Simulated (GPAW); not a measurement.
Runs of GPAW 26.7.0 on NbSi. It takes space group Fm-3m (No. 225, cubic). Conventional cell: a = 5.148 Å, b = 5.148 Å, c = 5.148 Å, α = 90.00°, β = 90.00°, γ = 90.00°. Nb (site symmetry m-3m) is surrounded by 6 Si at 2.57 Å. Si (site symmetry m-3m) is surrounded by 6 Nb at 2.57 Å. The cell was built by a generator and needn't be a form met in nature.

| task | level | potentials or basis | U | cell | k mesh | cutoff (eV) | optimizer | fmax | max steps | kernel | response ecut | gap on the mesh (eV) | pressure (GPa) | relaxed volume (Å³/atom) |
| --- | --- | --- | --- | --- | --- | --- | --- | --- | --- | --- | --- | --- | --- | --- |
| relaxation of cell and atoms | revPBE | the program's PAW data sets (release 1.2.1) made for this functional, pw | - | relaxed | 8 × 8 × 8 | 600 | BFGS | 0.02 eV/Å | 60 | - | - | none | 0.0 | 17.25 |
| eps q | LDA+U | the program's PAW data sets (release 1.2.1) made for this functional, pw | Nb d U = 4 eV | as given | 7 × 7 × 7 | 450 | - | - | - | RPA | 80 eV | none | - | - |
| relaxation of cell and atoms | PBE | GPAW PAW data sets (gpaw-data 1.2.1), pw | - | relaxed | 8 × 8 × 8 | 600 | BFGS | 0.02 eV/Å | 60 | - | - | none | -0.1 | 17.05 |
| relaxation of cell and atoms | SCAN | GPAW PAW data sets (gpaw-data 1.2.1), pw | - | relaxed | 8 × 8 × 8 | 600 | BFGS | 0.02 eV/Å | 60 | - | - | none | 0.0 | (a) |
| relaxation of cell and atoms | AM05 | PAW data sets generated in the run's folder for this functional, pw | - | relaxed | 8 × 8 × 8 | 600 | BFGS | 0.02 eV/Å | 60 | - | - | none | 0.1 | 16.45 |

Alike in all rows: no spin polarisation; smearing fermi-dirac 0.05 eV.

**Question.** Estimate the missing entries.

**Answer.** (a) 16.77.

Caveats: the real-space grid changes only in steps as the cell moves (some runs); response on these states lacks terms of the Hamiltonian (some runs); U without spin polarisation on a metal has little footing (some runs); the U is typed as a test and isn't derived for this compound (some runs); the PAW data sets were made with another functional, which shifts forces and pressure a little (some runs).

A k mesh can miss the band edges, and the runs leave out spin-orbit coupling on Nb.

A gap of «none» marks a metal or a gap under the smearing width.

Not every run made on this cell is shown here.

Cost: 5 timed runs behind this (inputs of 2 atoms) took 18 s to 4.6 min of wall time each (median 46 s), on one thread of Arm Neoverse V1 or Intel Xeon at 2.3 GHz. Of these: PBE cell relaxation, 18 s; revPBE cell relaxation, 41 s; AM05 cell relaxation, 46 s; SCAN cell relaxation, 3.3 min. The times give a sense of scale, and aren't a controlled comparison. The hosts were shared with other jobs, which can slow a run.
